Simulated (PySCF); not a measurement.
# CdSi (triplet) under other conditions

How does CdSi (triplet) answer to another spin, charge, distance or environment?

Method: method and basis as typed in the scripts; program: PySCF 2.14.0.

11 further runs of the same task are left out: 11 that didn't finish.

## (1) The starting structure

CdSi (triplet): 2 atoms, charge 0, spin multiplicity 3.

Bond lengths: Cd1–Si2 2.515 Å.

## (2) Base script

File input.py:

```python
from pyscf import gto, scf, mp

mol = gto.M(
    atom='Cd 0 0 0; Si 0 0 2.515',
    basis='crenbl',
    ecp={'Cd': 'crenbl', 'Si': 'crenbl'},
    charge=0,
    spin=2,
    symmetry=True,
    verbose=4,
)
mf = scf.UHF(mol)
mf.kernel()
mp.MP2(mf).kernel()
mf.dip_moment()
print('orbital energies (hartree):', [e[max(0, n-3):n+3].round(4) for e, n in zip(mf.mo_energy, mol.nelec)])
```

On the command line:

```
$ OMP_NUM_THREADS=1 python input.py
```

Its log is not repeated here.

Base result: E(SCF) = -169.614348 Eh, E(MP2) − E(SCF) = -0.25936 Eh, ⟨S²⟩ = 2.552, μ = 2.62 D (of the SCF density).

⟨S²⟩ = 2.55 against 2.00 for a pure state: the determinant is spin-contaminated. The bond length is a typed value, not an optimised one. The triplet is typed in the script; nothing here shows that it is the ground state.

## (3) Bond 2.59 Å

Run 1 changes bond length: 2.515 Å → 2.59 Å.

input.py: that of step 2 with these lines changed.

```diff
@@ -3,3 +3,3 @@
 mol = gto.M(
-    atom='Cd 0 0 0; Si 0 0 2.515',
+    atom='Cd 0 0 0; Si 0 0 2.59',
     basis='crenbl',
```

On the command line:

```
$ OMP_NUM_THREADS=1 python input.py
```

The log of the run (excerpt; [...] marks lines left out):

```text
[lines on the frontier levels of each cycle are left out]
PySCF version 2.14.0

[INPUT] verbose = 4
[INPUT] num. atoms = 2
[INPUT] num. electrons = 24
[INPUT] charge = 0
[INPUT] spin (= nelec alpha-beta = 2S) = 2
[INPUT] symmetry True subgroup None
[INPUT] Mole.unit = angstrom
[INPUT] Symbol           X                Y                Z      unit          X                Y                Z       unit  Magmom
[INPUT]  1 Cd     0.000000000000   0.000000000000   0.000000000000 AA    0.000000000000   0.000000000000   0.000000000000 Bohr   0.0
[INPUT]  2 Si     0.000000000000   0.000000000000   2.590000000000 AA    0.000000000000   0.000000000000   4.894390662624 Bohr   0.0

nuclear repulsion = 16.345242036139
point group symmetry = Coov
symmetry origin: [0.         0.         1.10518499]
symmetry axis x: [1. 0. 0.]
symmetry axis y: [0. 1. 0.]
symmetry axis z: [0. 0. 1.]
num. orbitals of irrep A1 = 22
num. orbitals of irrep E1x = 13
num. orbitals of irrep E1y = 13
num. orbitals of irrep E2x = 4
num. orbitals of irrep E2y = 4
number of shells = 22
number of NR pGTOs = 56
number of NR cGTOs = 56
basis = crenbl
ecp = {'Cd': 'crenbl', 'Si': 'crenbl'}

******** <class 'pyscf.scf.uhf_symm.SymAdaptedUHF'> ********
method = SymAdaptedUHF
initial guess = minao
damping factor = 0
level_shift factor = 0
DIIS = <class 'pyscf.scf.diis.CDIIS'>
diis_start_cycle = 1
diis_space = 8
diis_damp = 0
SCF conv_tol = 1e-09
SCF conv_tol_grad = None
SCF max_cycles = 50
direct_scf = True
direct_scf_tol = 1e-13
number electrons alpha = 13  beta = 11
Freeze 0 electrons in irreps []
    24 free electrons in irreps A1 E1x E1y E2x E2y
Set gradient conv threshold to 3.16228e-05
init E= -134.401422724127

cycle= 1 E= -168.796169628014  delta_E= -34.4  |g|= 1.76  |ddm|= 6.68
cycle= 2 E= -168.793649149734  delta_E= 0.00252  |g|=  1.6  |ddm|= 3.49
cycle= 3 E= -169.590654107495  delta_E= -0.797  |g|= 0.108  |ddm|= 1.47
cycle= 4 E= -169.605300043148  delta_E= -0.0146  |g|= 0.0395  |ddm|= 0.255
cycle= 5 E= -169.610429699207  delta_E= -0.00513  |g|= 0.0229  |ddm|= 0.12
cycle= 6 E= -169.613633872761  delta_E= -0.0032  |g|= 0.014  |ddm|= 0.128
cycle= 7 E= -169.615199867888  delta_E= -0.00157  |g|= 0.00937  |ddm|= 0.103
cycle= 8 E= -169.6161299285  delta_E= -0.00093  |g|= 0.00584  |ddm|= 0.106
cycle= 9 E= -169.616577032111  delta_E= -0.000447  |g|= 0.00162  |ddm|= 0.12
cycle= 10 E= -169.616584886544  delta_E= -7.85e-06  |g|= 0.000787  |ddm|= 0.0134
cycle= 11 E= -169.616590648816  delta_E= -5.76e-06  |g|= 0.000282  |ddm|= 0.0191
cycle= 12 E= -169.616591176721  delta_E= -5.28e-07  |g|= 5.7e-05  |ddm|= 0.00431
cycle= 13 E= -169.616591185784  delta_E= -9.06e-09  |g|= 2.86e-05  |ddm|= 0.000818
cycle= 14 E= -169.616591189155  delta_E= -3.37e-09  |g|= 1.37e-05  |ddm|= 0.000183
cycle= 15 E= -169.616591190306  delta_E= -1.15e-09  |g|= 3.55e-06  |ddm|= 0.000148
cycle= 16 E= -169.616591190371  delta_E= -6.49e-11  |g|= 9.49e-07  |ddm|= 3.38e-05
Extra cycle  E= -169.616591190373  delta_E= -2.16e-12  |g|= 5.63e-07  |ddm|= 2.66e-06
converged SCF energy = -169.616591190373  <S^2> = 2.5313698  2S+1 = 3.3354879

******** <class 'pyscf.mp.ump2.UMP2'> ********
nocc = (np.int64(13), np.int64(11)), nmo = (56, 56)
E(UMP2) = -169.875152554638  E_corr = -0.258561364264556
E(SCS-UMP2) = -169.860894954465  E_corr = -0.24430376409197
E_corr(same-spin) = -0.0761190842601898
E_corr(oppo-spin) = -0.182442280004366
Dipole moment(X, Y, Z, Debye):  0.00000,  0.00000, -2.76195
orbital energies (hartree): [array([-0.3338, -0.2788, -0.2788, -0.0005,  0.0558,  0.0558]), array([-0.7661, -0.461 , -0.3015,  0.0206,  0.0206,  0.0284])]
```

Run time: 1.2 s. Hardware: 1 thread of Arm Neoverse V1, shared host.

Result: E(SCF) = -169.616591 Eh (-0.0610 eV from the base), E(MP2) − E(SCF) = -0.25856 Eh, ⟨S²⟩ = 2.531, μ = 2.76 D (of the SCF density).

⟨S²⟩ = 2.53 against 2.00 for a pure state: the determinant is spin-contaminated.

## (4) Charge -1 (doublet)

Run 2 changes charge: 0 → -1; spin (2S): 2 → 1.

input.py: that of step 2 with these lines changed.

```diff
@@ -6,4 +6,4 @@
     ecp={'Cd': 'crenbl', 'Si': 'crenbl'},
-    charge=0,
-    spin=2,
+    charge=-1,
+    spin=1,
     symmetry=True,
```

On the command line:

```
$ OMP_NUM_THREADS=1 python input.py
```

The log of the run:

```text
[lines on the frontier levels of each cycle are left out]
PySCF version 2.14.0

[INPUT] verbose = 4
[INPUT] num. atoms = 2
[INPUT] num. electrons = 25
[INPUT] charge = -1
[INPUT] spin (= nelec alpha-beta = 2S) = 1
[INPUT] symmetry True subgroup None
[INPUT] Mole.unit = angstrom
[INPUT] Symbol           X                Y                Z      unit          X                Y                Z       unit  Magmom
[INPUT]  1 Cd     0.000000000000   0.000000000000   0.000000000000 AA    0.000000000000   0.000000000000   0.000000000000 Bohr   0.0
[INPUT]  2 Si     0.000000000000   0.000000000000   2.515000000000 AA    0.000000000000   0.000000000000   4.752661203281 Bohr   0.0

nuclear repulsion = 16.8326747012326
point group symmetry = Coov
symmetry origin: [0.         0.         1.07318156]
symmetry axis x: [1. 0. 0.]
symmetry axis y: [0. 1. 0.]
symmetry axis z: [0. 0. 1.]
num. orbitals of irrep A1 = 22
num. orbitals of irrep E1x = 13
num. orbitals of irrep E1y = 13
num. orbitals of irrep E2x = 4
num. orbitals of irrep E2y = 4
number of shells = 22
number of NR pGTOs = 56
number of NR cGTOs = 56
basis = crenbl
ecp = {'Cd': 'crenbl', 'Si': 'crenbl'}

******** <class 'pyscf.scf.uhf_symm.SymAdaptedUHF'> ********
method = SymAdaptedUHF
initial guess = minao
damping factor = 0
level_shift factor = 0
DIIS = <class 'pyscf.scf.diis.CDIIS'>
diis_start_cycle = 1
diis_space = 8
diis_damp = 0
SCF conv_tol = 1e-09
SCF conv_tol_grad = None
SCF max_cycles = 50
direct_scf = True
direct_scf_tol = 1e-13
number electrons alpha = 13  beta = 12
Freeze 0 electrons in irreps []
    25 free electrons in irreps A1 E1x E1y E2x E2y
Set gradient conv threshold to 3.16228e-05
init E= -134.423854548517

cycle= 1 E= -168.725415718411  delta_E= -34.3  |g|=  1.8  |ddm|= 6.71

cycle= 2 E= -168.521104690847  delta_E= 0.204  |g|= 1.88  |ddm|= 3.74
cycle= 3 E= -169.5969696909  delta_E= -1.08  |g|= 0.143  |ddm|=  1.7
cycle= 4 E= -169.61436831694  delta_E= -0.0174  |g|= 0.0379  |ddm|=  0.4
cycle= 5 E= -169.618247636197  delta_E= -0.00388  |g|= 0.0174  |ddm|= 0.199
cycle= 6 E= -169.619339333461  delta_E= -0.00109  |g|= 0.00928  |ddm|= 0.116
cycle= 7 E= -169.61991256957  delta_E= -0.000573  |g|= 0.00534  |ddm|= 0.0919
cycle= 8 E= -169.62015622228  delta_E= -0.000244  |g|= 0.0024  |ddm|= 0.0672
cycle= 9 E= -169.620208527282  delta_E= -5.23e-05  |g|= 0.000746  |ddm|= 0.0386
cycle= 10 E= -169.620212076945  delta_E= -3.55e-06  |g|= 0.000316  |ddm|= 0.0094
cycle= 11 E= -169.620212683448  delta_E= -6.07e-07  |g|= 0.00012  |ddm|= 0.00399
cycle= 12 E= -169.620212772925  delta_E= -8.95e-08  |g|= 3.21e-05  |ddm|= 0.00184
cycle= 13 E= -169.620212776506  delta_E= -3.58e-09  |g|= 8.51e-06  |ddm|= 0.000305
cycle= 14 E= -169.620212776754  delta_E= -2.48e-10  |g|= 1.47e-06  |ddm|= 9.68e-05
Extra cycle  E= -169.620212776758  delta_E= -4.23e-12  |g|= 7.63e-07  |ddm|= 5.75e-06
converged SCF energy = -169.620212776758  <S^2> = 1.8061688  2S+1 = 2.8678695

******** <class 'pyscf.mp.ump2.UMP2'> ********
nocc = (np.int64(13), np.int64(12)), nmo = (56, 56)
E(UMP2) = -169.894496444829  E_corr = -0.274283668070742
E(SCS-UMP2) = -169.879217474437  E_corr = -0.259004697678576
E_corr(same-spin) = -0.0809258123149779
E_corr(oppo-spin) = -0.193357855755764

WARN: System has nonzero charge -1; the dipole moment is origin-dependent.
Location of origin: [0. 0. 0.]

Dipole moment(X, Y, Z, Debye):  0.00000,  0.00000, -6.24599
orbital energies (hartree): [array([-0.1019, -0.078 , -0.078 ,  0.1957,  0.2111,  0.2111]), array([-0.315 , -0.1374, -0.0356,  0.1846,  0.1846,  0.2646])]
```

Run time: 1.2 s. Hardware: 1 thread of Arm Neoverse V1, shared host.

This run: E(SCF) = -169.620213 Eh (-0.1596 eV from the base), 14 cycles, E(MP2) − E(SCF) = -0.27428 Eh, ⟨S²⟩ = 1.806.

⟨S²⟩ = 1.81 against 0.75 for a pure state: the determinant is spin-contaminated. The dipole of an ion depends on the origin.

## (5) Quintet

Run 3 changes spin (2S): 2 → 4.

input.py: that of step 2 with these lines changed.

```diff
@@ -7,3 +7,3 @@
     charge=0,
-    spin=2,
+    spin=4,
     symmetry=True,
```

On the command line:

```
$ OMP_NUM_THREADS=1 python input.py
```

The log of the run:

```text
[lines on the frontier levels of each cycle are left out]
PySCF version 2.14.0

[INPUT] verbose = 4
[INPUT] num. atoms = 2
[INPUT] num. electrons = 24
[INPUT] charge = 0
[INPUT] spin (= nelec alpha-beta = 2S) = 4
[INPUT] symmetry True subgroup None
[INPUT] Mole.unit = angstrom
[INPUT] Symbol           X                Y                Z      unit          X                Y                Z       unit  Magmom
[INPUT]  1 Cd     0.000000000000   0.000000000000   0.000000000000 AA    0.000000000000   0.000000000000   0.000000000000 Bohr   0.0
[INPUT]  2 Si     0.000000000000   0.000000000000   2.515000000000 AA    0.000000000000   0.000000000000   4.752661203281 Bohr   0.0

nuclear repulsion = 16.8326747012326
point group symmetry = Coov
symmetry origin: [0.         0.         1.07318156]
symmetry axis x: [1. 0. 0.]
symmetry axis y: [0. 1. 0.]
symmetry axis z: [0. 0. 1.]
num. orbitals of irrep A1 = 22
num. orbitals of irrep E1x = 13
num. orbitals of irrep E1y = 13
num. orbitals of irrep E2x = 4
num. orbitals of irrep E2y = 4
number of shells = 22
number of NR pGTOs = 56
number of NR cGTOs = 56
basis = crenbl
ecp = {'Cd': 'crenbl', 'Si': 'crenbl'}

******** <class 'pyscf.scf.uhf_symm.SymAdaptedUHF'> ********
method = SymAdaptedUHF
initial guess = minao
damping factor = 0
level_shift factor = 0
DIIS = <class 'pyscf.scf.diis.CDIIS'>
diis_start_cycle = 1
diis_space = 8
diis_damp = 0
SCF conv_tol = 1e-09
SCF conv_tol_grad = None
SCF max_cycles = 50
direct_scf = True
direct_scf_tol = 1e-13
number electrons alpha = 14  beta = 10
Freeze 0 electrons in irreps []
    24 free electrons in irreps A1 E1x E1y E2x E2y
Set gradient conv threshold to 3.16228e-05
init E= -134.423854548517

cycle= 1 E= -168.819715255421  delta_E= -34.4  |g|= 1.74  |ddm|= 7.12
cycle= 2 E= -169.139710225185  delta_E= -0.32  |g|= 1.34  |ddm|= 2.68
cycle= 3 E= -169.578822472303  delta_E= -0.439  |g|= 0.0934  |ddm|= 1.01
cycle= 4 E= -169.584453441139  delta_E= -0.00563  |g|= 0.0218  |ddm|= 0.185
cycle= 5 E= -169.585742960687  delta_E= -0.00129  |g|= 0.0108  |ddm|= 0.0829
cycle= 6 E= -169.586278126514  delta_E= -0.000535  |g|= 0.00543  |ddm|= 0.0632
cycle= 7 E= -169.58646333852  delta_E= -0.000185  |g|= 0.00253  |ddm|= 0.0399
cycle= 8 E= -169.586507338662  delta_E= -4.4e-05  |g|= 0.00103  |ddm|= 0.022
cycle= 9 E= -169.586514132088  delta_E= -6.79e-06  |g|= 0.000261  |ddm|= 0.0108
cycle= 10 E= -169.586514420674  delta_E= -2.89e-07  |g|= 5.02e-05  |ddm|= 0.00218
cycle= 11 E= -169.586514428774  delta_E= -8.1e-09  |g|= 1.1e-05  |ddm|= 0.000348
cycle= 12 E= -169.586514429099  delta_E= -3.25e-10  |g|= 4.18e-06  |ddm|= 6.77e-05
Extra cycle  E= -169.586514429135  delta_E= -3.58e-11  |g|= 2.13e-06  |ddm|= 1.94e-05
converged SCF energy = -169.586514429135  <S^2> = 6.0041008  2S+1 = 5.0016401

******** <class 'pyscf.mp.ump2.UMP2'> ********
nocc = (np.int64(14), np.int64(10)), nmo = (56, 56)
E(UMP2) = -169.833811375511  E_corr = -0.247296946376312
E(SCS-UMP2) = -169.818322032429  E_corr = -0.231807603293702
E_corr(same-spin) = -0.0749408450283141
E_corr(oppo-spin) = -0.172356101347998
Dipole moment(X, Y, Z, Debye):  0.00000,  0.00000, -1.93920
orbital energies (hartree): [array([-0.288 , -0.288 , -0.2605,  0.0315,  0.0315,  0.0979]), array([-0.7759, -0.7759, -0.4378, -0.0282,  0.0373,  0.0373])]
```

Wall time 1.1 s (1 thread of Arm Neoverse V1, shared host).

This run: E(SCF) = -169.586514 Eh (+0.7574 eV from the base), 12 cycles, E(MP2) − E(SCF) = -0.24730 Eh, ⟨S²⟩ = 6.004, μ = 1.94 D (of the SCF density).

This is not the lowest spin state: the same input with spin=2 ends 0.76 eV lower.

## (6) Side by side

| run | E(SCF) (hartree) | from base (eV) | cycles | gap, α spin (eV) | SCF dipole (D) | after the SCF |
| --- | --- | --- | --- | --- | --- | --- |
| base | -169.614348 | 0 | 16 | 7.72 | 2.62 | MP2 correlation -7.058 eV |
| bond 2.59 Å | -169.616591 | -0.0610 | 16 | 7.57 | 2.76 | MP2 correlation -7.036 eV |
| charge -1 (doublet) | -169.620213 | -0.1596 | 14 | 7.45 | n/a | MP2 correlation -7.464 eV |
| quintet | -169.586514 | +0.7574 | 12 | 7.95 | 1.94 | MP2 correlation -6.729 eV |

In words: Of the runs whose energies can be compared, “quintet” moves the SCF energy most (+0.757 eV). At the SCF level, adding an electron (to the doublet) releases 0.16 eV at fixed geometry. The quintet solution found lies 0.76 eV above the base triplet at this geometry and level.
